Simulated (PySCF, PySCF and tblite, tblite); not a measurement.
**C6H8O2: a path driven as rotation about a bond, and NMR exchange**

How fast is rotation about a bond in C6H8O2 (`CC1=C(C)C1OC=O`), and when do the exchanging lines merge?

Programs: PySCF 2.14.0 with density-fitted response routines of our own, and tblite 0.8.0. All values are computed, except where a source is named. Atoms count from 0 throughout.

### 1 The starting structure

16 atoms, charge 0, multiplicity 1; geometry from: force field or distance geometry start.

Bonds of the start (Å): C0–C1 1.44, C0–H10 1.09, C0–H8 1.09, C0–H9 1.11, C1–C2 1.29, C1–C4 1.45, C2–C3 1.45, C2–C4 1.44, C3–H11 1.08, C3–H12 1.10, C3–H13 1.10, C4–H14 1.09, C4–O5 1.43, C6–H15 1.11, C6–O7 1.22, O5–C6 1.36.

### 2 GFN2-xTB relaxation, start minimum

The job: settings as JSON, then the geometry in Å.

```
{"job": {"xc": "GFN2-xTB", "basis": "xTB", "kind": "relax"}, "charge": 0, "multiplicity": 1}
C     -1.715000    -1.752900     0.445400
C     -0.846800    -0.681500     0.036100
C     -0.514300     0.515900    -0.295500
C     -0.751400     1.915200    -0.610200
C      0.557300    -0.442500    -0.226700
O      1.541900    -0.424400     0.814500
C      2.733000     0.168600     0.517200
O      3.061800     0.662900    -0.544000
H     -1.426100    -2.155800     1.421700
H     -2.759400    -1.394900     0.528700
H     -1.705800    -2.569200    -0.282100
H     -0.452700     2.133700    -1.626300
H     -1.814500     2.163600    -0.485900
H     -0.175200     2.551200     0.070500
H      0.882000    -0.811400    -1.197000
H      3.377700     0.130400     1.422100
```

Run with:

```console
$ OMP_NUM_THREADS=1 python ens_run.py task.json out
```

This one command runs the whole study; its stages follow in the order run.

What it wrote:

```text
step      E/eV     max force
  0    -679.44646    2.763
  1    -679.56089    3.095
  2    -679.65808    1.103
  3    -679.69151    0.762
  4    -679.72386    0.608
  5    -679.74021    0.675
  6    -679.74876    0.238
  7    -679.75339    0.195
  8    -679.75799    0.159
  9    -679.75947    0.087
 10    -679.76044    0.072
 11    -679.76103    0.066
 12    -679.76175    0.074
 13    -679.76244    0.061
 14    -679.76327    0.078
 15    -679.76421    0.087
 16    -679.76525    0.079
 17    -679.76622    0.067
 18    -679.76707    0.068
 19    -679.76779    0.050
 20    -679.76838    0.063
 21    -679.76882    0.055
 22    -679.76915    0.050
 23    -679.76946    0.044
 24    -679.76978    0.039
 25    -679.77004    0.045
 26    -679.77021    0.038
 27    -679.77033    0.028
 28    -679.77044    0.029
 29    -679.77059    0.043
 30    -679.77074    0.044
 31    -679.77088    0.029
 32    -679.77096    0.017
 33    -679.77101    0.016
 34    -679.77104    0.014
 35    -679.77106    0.012
 36    -679.77108    0.012
 37    -679.77110    0.010
 38    -679.77112    0.008
 39    -679.77112    0.007
 40    -679.77113    0.007
 41    -679.77114    0.008
 42    -679.77115    0.008
 43    -679.77116    0.008
 44    -679.77117    0.006
 45    -679.77117    0.009
 46    -679.77119    0.012
 47    -679.77120    0.011
 48    -679.77121    0.009
 49    -679.77123    0.007
 50    -679.77124    0.009
 51    -679.77125    0.011
 52    -679.77125    0.011
 53    -679.77126    0.010
 54    -679.77127    0.010
 55    -679.77129    0.016
 56    -679.77131    0.018
 57    -679.77133    0.012
 58    -679.77134    0.007
 59    -679.77135    0.007
 60    -679.77136    0.009
 61    -679.77136    0.006
 62    -679.77137    0.006
 63    -679.77137    0.006
 64    -679.77137    0.008
 65    -679.77138    0.008
 66    -679.77139    0.007
 67    -679.77140    0.009
 68    -679.77140    0.012
 69    -679.77142    0.018
 70    -679.77145    0.023
 71    -679.77153    0.028
 72    -679.77162    0.048
 73    -679.77174    0.044
 74    -679.77192    0.051
 75    -679.77222    0.052
 76    -679.77122    0.423
 77    -679.77263    0.048
 78    -679.77285    0.035
 79    -679.76648    0.965
 80    -679.77308    0.025
 81    -679.77320    0.020
 82    -679.76944    0.750
 83    -679.77334    0.024
 84    -679.77345    0.016
 85    -679.76811    0.888
 86    -679.77357    0.013
 87    -679.77367    0.012
 88    -679.76845    0.892
 89    -679.77379    0.012
 90    -679.77390    0.015
 91    -679.76852    0.905
 92    -679.77402    0.016
 93    -679.77412    0.022
 94    -679.76867    0.907
 95    -679.77424    0.023
 96    -679.77434    0.028
 97    -679.76887    0.904
 98    -679.77446    0.027
 99    -679.77455    0.031
100    -679.76912    0.895
101    -679.77467    0.030
102    -679.77476    0.034
103    -679.77074    0.791
104    -679.77487    0.032
105    -679.77497    0.038
106    -679.77270    0.612
107    -679.77509    0.041
108    -679.77518    0.048
109    -679.77435    0.453
110    -679.77532    0.053
111    -679.77540    0.072
112    -679.77533    0.242
113    -679.77555    0.101
114    -679.77561    0.101
115    -679.77579    0.197
116    -679.77599    0.072
117    -679.77621    0.022
118    -679.77662    0.120
119    -679.77689    0.075
120    -679.77686    0.305
121    -679.77750    0.157
122    -679.77792    0.021
123    -679.77694    0.449
124    -679.77810    0.036
125    -679.77821    0.023
126    -679.77711    0.466
127    -679.77843    0.016
128    -679.77856    0.013
129    -679.77770    0.405
130    -679.77872    0.011
131    -679.77880    0.010
132    -679.77880    0.156
133    -679.77892    0.023
134    -679.77895    0.031
135    -679.77898    0.048
136    -679.77901    0.031
137    -679.77905    0.016
138    -679.77908    0.019
139    -679.77916    0.015
140    -679.77922    0.030
141    -679.77927    0.016
142    -679.77932    0.013
143    -679.77935    0.020
144    -679.77937    0.034
145    -679.77942    0.043
146    -679.77946    0.039
147    -679.77951    0.024
148    -679.77955    0.019
149    -679.77958    0.017
150    -679.77958    0.056
151    -679.77964    0.016
152    -679.77968    0.026
153    -679.77982    0.022
154    -679.77987    0.022
155    -679.77992    0.018
156    -679.77996    0.030
157    -679.78000    0.012
158    -679.78003    0.011
159    -679.78006    0.014
160    -679.78008    0.008
161    -679.78011    0.009
162    -679.78012    0.018
163    -679.78013    0.010
164    -679.78014    0.036
165    -679.78015    0.020
166    -679.78016    0.006
167    -679.78017    0.007
168    -679.78018    0.007
169    -679.78019    0.008
170    -679.78021    0.010
171    -679.78021    0.012
172    -679.78022    0.011
173    -679.78023    0.008
174    -679.78024    0.006
175    -679.78024    0.006
176    -679.78025    0.005
177    -679.78026    0.009
178    -679.78027    0.011
179    -679.78028    0.011
180    -679.78029    0.009
181    -679.78029    0.008
182    -679.78030    0.009
183    -679.78031    0.009
184    -679.78032    0.009
185    -679.78033    0.009
186    -679.78034    0.007
187    -679.78034    0.009
188    -679.78035    0.012
189    -679.78035    0.013
190    -679.78036    0.011
191    -679.78036    0.009
192    -679.78037    0.007
193    -679.78038    0.008
194    -679.78039    0.010
195    -679.78040    0.011
196    -679.78043    0.014
197    -679.78046    0.016
198    -679.78049    0.013
199    -679.78051    0.020
200    -679.78051    0.048
201    -679.78053    0.008
202    -679.78054    0.007
203    -679.78054    0.006
204    -679.78054    0.005
205    -679.78054    0.004
206    -679.78054    0.002
```

The energy fell by 0.334 eV, and the atoms moved 0.44 Å (root mean square).

### 3 Relaxed scan, rotation

The job: settings as JSON, then the geometry in Å.

```
{"job": {"xc": "GFN2-xTB", "basis": "xTB", "coordinate": [["t", [7, 6, 5, 4], 0.5], ["t", [15, 6, 5, 4], 0.5]], "kind": "drive"}, "charge": 0, "multiplicity": 1}
C     -1.572671    -1.717881     0.447385
C     -0.761694    -0.584402    -0.007365
C     -0.594720     0.663489    -0.362794
C     -1.071621     2.025892    -0.619160
C      0.634397    -0.178979    -0.335787
O      1.537199     0.016484     0.772703
C      2.814908    -0.213969     0.578536
O      3.351675    -0.577600    -0.428960
H     -1.224615    -2.051242     1.424929
H     -2.620579    -1.433803     0.518512
H     -1.471402    -2.552043    -0.246912
H     -0.817840     2.325234    -1.636094
H     -2.149749     2.084992    -0.484767
H     -0.586470     2.721150     0.065791
H      1.170805    -0.502940    -1.220523
H      3.354778    -0.015436     1.523094
```

What it wrote:

```text
point  coordinate     E/eV
  0    104.400     -679.74594
  1    118.800     -679.64695
  2    133.500     -679.49657
  3    148.500     -679.32606
  4    164.100     -679.20342
  5    179.900     -679.14622
  6    195.600     -679.18023
  7    211.000     -679.27753
  8    225.900     -679.39009
  9    240.700     -679.49484
 10    255.400     -679.56320
 11    270.000     -679.58824
```

The highest point is number 5, 13.8 kcal/mol above the first.

### 4 Nudged elastic band, leg 1

Changed since step 3:

```diff
@@ -1,2 +1,2 @@
-{"job": {"xc": "GFN2-xTB", "basis": "xTB", "coordinate": [["t", [7, 6, 5, 4], 0.5], ["t", [15, 6, 5, 4], 0.5]], "kind": "drive"}, "charge": 0, "multiplicity": 1}
+{"job": {"xc": "GFN2-xTB", "basis": "xTB", "kind": "neb"}, "charge": 0, "multiplicity": 1}
 C     -1.572671    -1.717881     0.447385
```

What it wrote:

```text
image   E - E0 / eV
  0       0.0000
  1       0.0239
  2       0.2363
  3       0.6335
  4       0.3598
  5       0.1922
  6       0.1862
```

The highest point is number 3, 14.6 kcal/mol above the first.

### 5 Saddle search, leg 1

The job: settings as JSON, then the geometry in Å.

```
{"job": {"xc": "GFN2-xTB", "basis": "xTB", "kind": "saddle"}, "charge": 0, "multiplicity": 1}
C     -1.197750    -1.635592     0.570481
C     -0.579370    -0.455331    -0.043678
C     -0.600592     0.789945    -0.449033
C     -1.242594     2.092729    -0.640240
C      0.687384     0.072209    -0.627502
O      1.773883     0.436859     0.248154
C      2.560692    -0.568682     0.668404
O      3.565550    -0.920002     0.136026
H     -0.715471    -1.855981     1.523355
H     -2.258422    -1.463992     0.743232
H     -1.073362    -2.504141    -0.076195
H     -1.180750     2.388352    -1.687268
H     -2.286374     2.055013    -0.335444
H     -0.721292     2.845345    -0.049306
H      1.070653    -0.243397    -1.594193
H      2.197815    -1.033334     1.613206
```

What it wrote:

```text
step      E/eV     max force
  0    -679.14701   0.0064
  1    -679.14724   0.2455
  2    -679.14750   0.0854
  3    -679.14723   0.0095
  4    -679.14743   0.0177
  5    -679.14759   0.0196
  6    -679.14772   0.0151
  7    -679.14785   0.0263
  8    -679.14792   0.0156
  9    -679.14793   0.0229
 10    -679.14784   0.0334
 11    -679.14793   0.0119
 12    -679.14794   0.0037
lowest wavenumbers (cm-1): -268.8 37.7 81.8 98.1 116.4 170.2
```

Point group C1; 1 imaginary mode, 269i cm⁻¹, carried by H15, O7, C6, O5. It was not shown to link both ends.

### 6 Saddle search, leg 1

The job: settings as JSON, then the geometry in Å.

```
{"job": {"xc": "GFN2-xTB", "basis": "xTB", "kind": "saddle"}, "charge": 0, "multiplicity": 1}
C     -1.197094    -1.654845     0.560081
C     -0.578747    -0.468986    -0.043152
C     -0.610937     0.777916    -0.443095
C     -1.270357     2.069484    -0.649745
C      0.689659     0.080032    -0.602981
O      1.753456     0.458642     0.296016
C      2.589510    -0.522612     0.676463
O      3.599281    -0.816488     0.118886
H     -0.728326    -1.869554     1.520832
H     -2.261653    -1.490344     0.714501
H     -1.057868    -2.522578    -0.084441
H     -1.179322     2.369261    -1.693727
H     -2.323037     2.009571    -0.380842
H     -0.782881     2.828384    -0.037947
H      1.095057    -0.221534    -1.565563
H      2.263258    -1.026348     1.614714
```

What it wrote:

```text
step      E/eV     max force
  0    -679.14622   0.0465
  1    -679.14685   0.2487
  2    -679.14662   0.0745
  3    -679.14719   0.0292
  4    -679.14747   0.1612
  5    -679.14748   0.0255
  6    -679.14774   0.0171
  7    -679.14786   0.0828
  8    -679.14784   0.0151
  9    -679.14792   0.0275
 10    -679.14794   0.0046
 11    -679.14794   0.0010
lowest wavenumbers (cm-1): -268.5 38.2 81.5 95.0 116.5 170.2
```

Point group C1; 1 imaginary mode, 268i cm⁻¹, carried by H15, O7, C6, O5. It was not shown to link both ends.

### 7 Shieldings, start: PBE0/pcSseg-1 in dimethylsulfoxide

The job: settings as JSON, then the geometry in Å.

```
{"job": {"kind": "nmr", "xc": "PBE0", "basis": "pcSseg-1", "solvent": "dimethylsulfoxide", "pop": false}, "charge": 0, "multiplicity": 1}
C     -1.572671    -1.717881     0.447385
C     -0.761694    -0.584402    -0.007365
C     -0.594720     0.663489    -0.362794
C     -1.071621     2.025892    -0.619160
C      0.634397    -0.178979    -0.335787
O      1.537199     0.016484     0.772703
C      2.814908    -0.213969     0.578536
O      3.351675    -0.577600    -0.428960
H     -1.224615    -2.051242     1.424929
H     -2.620579    -1.433803     0.518512
H     -1.471402    -2.552043    -0.246912
H     -0.817840     2.325234    -1.636094
H     -2.149749     2.084992    -0.484767
H     -0.586470     2.721150     0.065791
H      1.170805    -0.502940    -1.220523
H      3.354778    -0.015436     1.523094
```

What it wrote:

```text
coarse grid: 13648 points
cycle   1  E = -383.1566987796  dE =  1.424e+00  |g| = 8.551e-01  |ddm| = 3.810e+00
cycle   2  E = -382.9515975033  dE =  2.051e-01  |g| = 1.368e+00  |ddm| = 1.367e+00
cycle   3  E = -383.2858492713  dE = -3.343e-01  |g| = 1.988e-01  |ddm| = 8.960e-01
cycle   4  E = -383.2924226595  dE = -6.573e-03  |g| = 7.432e-02  |ddm| = 1.666e-01
cycle   5  E = -383.2932951639  dE = -8.725e-04  |g| = 1.741e-02  |ddm| = 5.335e-02
cycle   6  E = -383.2933590114  dE = -6.385e-05  |g| = 3.815e-03  |ddm| = 1.694e-02
cycle   7  E = -383.2933621808  dE = -3.169e-06  |g| = 1.134e-03  |ddm| = 3.984e-03
final grid: 132640 points
cycle   8  E = -383.3623961834  dE = -2.452e-05  |g| = 1.281e-02  |ddm| = 3.212e-02
cycle   9  E = -383.3623686742  dE =  2.751e-05  |g| = 1.808e-02  |ddm| = 1.987e-02
cycle  10  E = -383.3624267963  dE = -5.812e-05  |g| = 1.557e-03  |ddm| = 1.121e-02
cycle  11  E = -383.3624272956  dE = -4.993e-07  |g| = 2.790e-04  |ddm| = 1.138e-03
cycle  12  E = -383.3624273048  dE = -9.195e-09  |g| = 1.689e-04  |ddm| = 2.862e-04
cycle  13  E = -383.3624273100  dE = -5.154e-09  |g| = 2.018e-05  |ddm| = 1.195e-04
cycle  14  E = -383.3624273100  dE = -8.686e-11  |g| = 4.095e-06  |ddm| = 2.003e-05
converged SCF energy = -383.3624273100

GIAO shielding tensors (ppm)
atom      isotropic    diamagn.    paramagn.     s11        s22        s33       span
  0 C      176.806     248.479     -71.673    161.427    180.310    188.681     27.254
  1 C       63.866     263.605    -199.739    -62.532     83.220    170.909    233.441
  2 C       63.905     263.616    -199.711    -62.531     83.327    170.921    233.452
  3 C      176.797     248.477     -71.679    161.413    180.303    188.677     27.264
  4 C      132.333     244.333    -112.000     75.923    100.447    220.629    144.707
  5 O       85.308     401.327    -316.019    -82.295    168.532    169.686    251.981
  6 C       17.188     243.379    -226.190    -77.580     51.485     77.660    155.239
  7 O      -67.687     404.233    -471.921   -351.798   -162.039    310.775    662.573
  8 H       29.395      29.374       0.021     24.784     27.521     35.880     11.096
  9 H       29.110      28.145       0.964     24.088     27.899     35.342     11.255
 10 H       29.469      28.621       0.848     24.886     27.278     36.244     11.358
 11 H       29.469      28.617       0.852     24.885     27.279     36.242     11.357
 12 H       29.109      28.143       0.965     24.088     27.898     35.341     11.253
 13 H       29.393      29.367       0.026     24.781     27.517     35.881     11.100
 14 H       26.429      34.797      -8.368     20.231     28.102     30.955     10.725
 15 H       23.390      25.483      -2.092     18.784     23.573     27.815      9.031
```

Wall time 11 s (1 thread of AMD EPYC 9R45, shared host); peak memory 0.9 GiB.

In short: HOMO -7.23 eV, LUMO 0.23 eV; dipole 4.31 D.

### 8 Shieldings, saddle of leg 1: PBE0/pcSseg-1 in dimethylsulfoxide

The job: settings as JSON, then the geometry in Å.

```
{"job": {"kind": "nmr", "xc": "PBE0", "basis": "pcSseg-1", "solvent": "dimethylsulfoxide", "pop": false}, "charge": 0, "multiplicity": 1}
C     -1.166824    -1.641416     0.557042
C     -0.564295    -0.452939    -0.056634
C     -0.595686     0.793895    -0.455895
C     -1.244478     2.095580    -0.630432
C      0.692589     0.080678    -0.656190
O      1.791414     0.443609     0.203809
C      2.523322    -0.571620     0.694457
O      3.511855    -1.008191     0.195950
H     -0.652004    -1.883251     1.487400
H     -2.220059    -1.469104     0.769750
H     -1.069109    -2.497588    -0.110547
H     -1.250883     2.369663    -1.685323
H     -2.266571     2.068456    -0.258175
H     -0.682867     2.857505    -0.090671
H      1.062160    -0.231776    -1.629080
H      2.131434    -0.953502     1.664538
```

What it wrote:

```text
coarse grid: 13648 points
cycle   1  E = -383.1274122003  dE =  1.409e+00  |g| = 8.860e-01  |ddm| = 3.794e+00
cycle   2  E = -382.8919287709  dE =  2.355e-01  |g| = 1.449e+00  |ddm| = 1.369e+00
cycle   3  E = -383.2681606659  dE = -3.762e-01  |g| = 1.858e-01  |ddm| = 8.789e-01
cycle   4  E = -383.2740042887  dE = -5.844e-03  |g| = 7.266e-02  |ddm| = 1.657e-01
cycle   5  E = -383.2748252917  dE = -8.210e-04  |g| = 1.758e-02  |ddm| = 5.336e-02
cycle   6  E = -383.2748908087  dE = -6.552e-05  |g| = 3.858e-03  |ddm| = 1.805e-02
cycle   7  E = -383.2748939650  dE = -3.156e-06  |g| = 1.207e-03  |ddm| = 4.063e-03
final grid: 132640 points
cycle   8  E = -383.3441283552  dE = -2.025e-05  |g| = 1.371e-02  |ddm| = 4.112e-02
cycle   9  E = -383.3440882224  dE =  4.013e-05  |g| = 2.053e-02  |ddm| = 2.172e-02
cycle  10  E = -383.3441630013  dE = -7.478e-05  |g| = 2.162e-03  |ddm| = 1.213e-02
cycle  11  E = -383.3441639148  dE = -9.135e-07  |g| = 4.052e-04  |ddm| = 1.500e-03
cycle  12  E = -383.3441639430  dE = -2.814e-08  |g| = 1.107e-04  |ddm| = 3.697e-04
cycle  13  E = -383.3441639453  dE = -2.342e-09  |g| = 1.906e-05  |ddm| = 1.108e-04
cycle  14  E = -383.3441639454  dE = -6.582e-11  |g| = 9.091e-06  |ddm| = 2.346e-05
converged SCF energy = -383.3441639454

GIAO shielding tensors (ppm)
atom      isotropic    diamagn.    paramagn.     s11        s22        s33       span
  0 C      174.558     248.605     -74.047    158.186    177.870    187.618     29.432
  1 C       57.752     262.947    -205.195    -68.257     70.365    171.147    239.404
  2 C       60.155     264.863    -204.708    -66.229     77.205    169.488    235.717
  3 C      176.710     248.527     -71.817    161.550    180.456    188.123     26.573
  4 C      127.890     245.259    -117.369     74.352     86.583    222.735    148.384
  5 O      118.919     404.571    -285.652     25.377    146.688    184.694    159.317
  6 C        8.268     248.997    -240.729    -92.437     42.649     74.592    167.029
  7 O     -175.507     398.285    -573.792   -520.234   -288.941    282.653    802.887
  8 H       29.449      29.689      -0.240     25.287     27.432     35.629     10.341
  9 H       28.973      28.474       0.498     23.884     27.869     35.166     11.282
 10 H       29.399      28.802       0.597     25.002     27.145     36.050     11.048
 11 H       29.422      27.857       1.565     24.957     26.966     36.342     11.385
 12 H       29.046      28.413       0.633     23.975     27.997     35.168     11.193
 13 H       29.304      29.089       0.216     24.792     27.442     35.679     10.887
 14 H       27.551      33.166      -5.615     21.657     27.265     33.730     12.073
 15 H       22.931      28.722      -5.791     18.793     23.973     26.028      7.235
```

Wall time 12 s (1 thread of AMD EPYC 9R45, shared host); peak memory 0.9 GiB.

Key values: HOMO -7.39 eV, LUMO -0.43 eV; dipole 5.49 D.

(Part 1 of 2 ends here.)
